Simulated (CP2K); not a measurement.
**CH5AlNO− (SMILES O=C[NH][AlH3-]): GFN1-xTB**

What is the energy change on altering one bond length of CH5AlNO− at GFN1-xTB? 

The results are computed with CP2K 2026.2.

2 further runs of the same task are left out: 2 set aside as unsound or not needed.

### Step 1. The molecule

CH5AlNO−: 9 atoms, total charge -1, spin state singlet. As SMILES, `O=C[NH][AlH3-]`. The shape comes from GFN2-xTB, which is rough for such elements, and wasn't checked as a minimum. This is one conformer, not always the lowest.

Bond lengths: O1–C2 1.215 Å, C2–N3 1.326 Å, N3–Al4 1.902 Å, C2–H5 1.133 Å, N3–H6 1.018 Å, Al4–H7 1.609 Å, Al4–H8 1.586 Å, Al4–H9 1.618 Å. Some angles: O1–C2–N3 127.9°, C2–N3–Al4 146.7°, O1–C2–H5 118.3°, N3–C2–H5 113.8°, C2–N3–H6 112.4°, Al4–N3–H6 100.9°, N3–Al4–H7 103.5°, N3–Al4–H8 115.6°, N3–Al4–H9 99.3°, H7–Al4–H8 113.2°.

### Step 2. A single-point energy at GFN1-xTB

molecule.pdb

```
HETATM    1 O    MOL A   1       0.918   1.268  -1.885  1.00  0.00           O
HETATM    2 C    MOL A   1       1.221   0.871  -0.777  1.00  0.00           C
HETATM    3 N    MOL A   1       0.476   0.176   0.072  1.00  0.00           N
HETATM    4 Al   MOL A   1      -1.192  -0.680   0.390  1.00  0.00          AL
HETATM    5 H    MOL A   1       2.259   1.106  -0.387  1.00  0.00           H
HETATM    6 H    MOL A   1       0.965  -0.028   0.941  1.00  0.00           H
HETATM    7 H    MOL A   1      -0.835  -2.246   0.299  1.00  0.00           H
HETATM    8 H    MOL A   1      -2.376  -0.252  -0.575  1.00  0.00           H
HETATM    9 H    MOL A   1      -1.437  -0.216   1.921  1.00  0.00           H
END
```

job.inp

```
&GLOBAL
 PROJECT_NAME job
 RUN_TYPE ENERGY
 PRINT_LEVEL MEDIUM
&END GLOBAL
&FORCE_EVAL
 METHOD Quickstep
 &DFT
  CHARGE -1
  # Quickstep
  &QS
   METHOD XTB
   EPS_DEFAULT 1.0E-10
   &XTB
    GFN_TYPE 1
    CHECK_ATOMIC_CHARGES F
   &END XTB
  &END QS
  &POISSON
   PERIODIC NONE
   POISSON_SOLVER ANALYTIC
  &END POISSON
  # self-consistent field
  &SCF
   SCF_GUESS ATOMIC
   EPS_SCF 1.0E-06
   MAX_SCF 80
   &DIAGONALIZATION
    ALGORITHM STANDARD
   &END DIAGONALIZATION
   &MIXING
    METHOD BROYDEN_MIXING
    ALPHA 0.2
    NBUFFER 8
   &END MIXING
  &END SCF
  &PRINT
   &MOMENTS
    PERIODIC F
    REFERENCE COM
    MAX_MOMENT 1
   &END MOMENTS
   &MO ON
    ENERGIES T
    OCCUPATION_NUMBERS T
    NDIGITS 6
    &EACH
     QS_SCF 0
    &END EACH
    ADD_LAST NUMERIC
   &END MO
   &HIRSHFELD OFF
   &END HIRSHFELD
  &END PRINT
 &END DFT
 # atoms, cell and kinds
 &SUBSYS
  &CELL
   ABC 16.6 15.5 15.8
   PERIODIC NONE
  &END CELL
  &TOPOLOGY
   COORD_FILE_NAME molecule.pdb
   COORD_FILE_FORMAT PDB
   CONN_FILE_FORMAT OFF
   &CENTER_COORDINATES
   &END CENTER_COORDINATES
  &END TOPOLOGY
 &END SUBSYS
&END FORCE_EVAL
```

The run is started by

```sh
$ OMP_NUM_THREADS=1 cp2k.psmp -i job.inp > job.out 2>&1
```

Standard output:

```text
CP2K| version string:                                       CP2K version 2026.2
[...]
 GLOBAL| Method name                                                        CP2K
[...]
 GLOBAL| Run type                                                         ENERGY
[...]
                             - Atoms:                                          9
[...]
                             - Spherical basis functions:                     31
[...]
 Number of electrons:                                                         24
[...]
     1 NoMix/Diag. 0.20E+00    0.0     1.13615606       -14.0297975103 -1.40E+01
[...]
    32 Broy./Diag. 0.20E+00    0.0     0.00000099       -14.2649844657 -1.88E-07
  *** SCF run converged in    32 steps ***
[...]
 TB_DIPOLE| Moment [Debye]          2.88353639       0.56342194       1.34255599
 TB_DIPOLE| Derivative [a.u.]       0.00000000       0.00000000       0.00000000
[...]
 ENERGY| Total FORCE_EVAL ( QS ) energy [hartree]            -14.264984465651903
[...]
```

Wall time 0.65 s (1 thread of Arm Neoverse N1, shared host); peak memory 0.15 GiB.

### Step 3. The distorted shape, same level

Changes to molecule.pdb since step 2:

```diff
@@ -1,2 +1,2 @@
-HETATM    1 O    MOL A   1       0.918   1.268  -1.885  1.00  0.00           O
+HETATM    1 O    MOL A   1       0.857   1.348  -2.107  1.00  0.00           O
 HETATM    2 C    MOL A   1       1.221   0.871  -0.777  1.00  0.00           C
```

mol.inp

```
&GLOBAL
  PROJECT mol
  RUN_TYPE ENERGY
  PRINT_LEVEL MEDIUM
&END
&FORCE_EVAL
  METHOD QS
  &DFT
    CHARGE -1
    &QS
      METHOD XTB
      EPS_DEFAULT 1.0E-10
      &XTB
        GFN_TYPE 1
        CHECK_ATOMIC_CHARGES F
      &END
    &END
    &POISSON
      PERIODIC NONE
      POISSON_SOLVER ANALYTIC
    &END
    &SCF
      SCF_GUESS ATOMIC
      EPS_SCF 1.0E-06
      MAX_SCF 80
      &DIAGONALIZATION
        ALGORITHM STANDARD
      &END
      &MIXING
        METHOD BROYDEN_MIXING
        ALPHA 0.2
        NBUFFER 8
      &END
    &END
    &PRINT
      &MOMENTS
        PERIODIC F
        REFERENCE COM
        MAX_MOMENT 1
      &END
      &MO ON
        ENERGIES T
        OCCUPATION_NUMBERS T
        NDIGITS 6
        &EACH
          QS_SCF 0
        &END
        ADD_LAST NUMERIC
      &END
      &HIRSHFELD OFF
      &END
    &END
  &END
  &SUBSYS
    &CELL
      ABC 16.6 15.6 16
      PERIODIC NONE
    &END
    &TOPOLOGY
      COORD_FILE_NAME molecule.pdb
      COORD_FILE_FORMAT PDB
      CONN_FILE_FORMAT OFF
      &CENTER_COORDINATES
      &END
    &END
  &END
&END
```

The run is started by

```sh
$ OMP_NUM_THREADS=1 cp2k.psmp -i mol.inp -o mol.out
```

Standard output:

```text
CP2K| version string:                                       CP2K version 2026.2
[...]
 GLOBAL| Method name                                                        CP2K
[...]
 GLOBAL| Run type                                                         ENERGY
[...]
                             - Atoms:                                          9
[...]
                             - Spherical basis functions:                     31
[...]
 Number of electrons:                                                         24
[...]
     1 NoMix/Diag. 0.20E+00    0.0     1.88639158       -13.8998957205 -1.39E+01
[...]
    55 Broy./Diag. 0.20E+00    0.0     0.00000068       -14.2227671267  5.24E-07
  *** SCF run converged in    55 steps ***
[...]
 TB_DIPOLE| Moment [Debye]          2.64205878      -0.21058797       2.76449749
 TB_DIPOLE| Derivative [a.u.]       0.00000000       0.00000000       0.00000000
[...]
 ENERGY| Total FORCE_EVAL ( QS ) energy [hartree]            -14.222767126677088
[...]
```

It took 0.67 s on 1 thread of Arm Neoverse N1, shared host; peak memory 0.15 GiB.

### Step 4. Outcome

At GFN1-xTB:

| quantity | value |
| --- | --- |
| first shape: total energy | -14.26498 Eh |
| first shape: HOMO energy | -6.14 eV |
| first shape: dispersion energy | -6.03 kJ/mol |
| distorted shape: total energy | -14.22277 Eh |
| distorted shape: HOMO energy | -6.41 eV |
| distorted shape: dispersion energy | -5.99 kJ/mol |
| energy change with the O1–C2 bond stretched from 1.215 to 1.459 Å | 1.149 eV |

What this shows: With the O1–C2 bond stretched from 1.215 to 1.459 Å the energy rises by 1.15 eV (26 kcal/mol). The first shape isn't relaxed at this level, so the change isn't measured from a minimum.
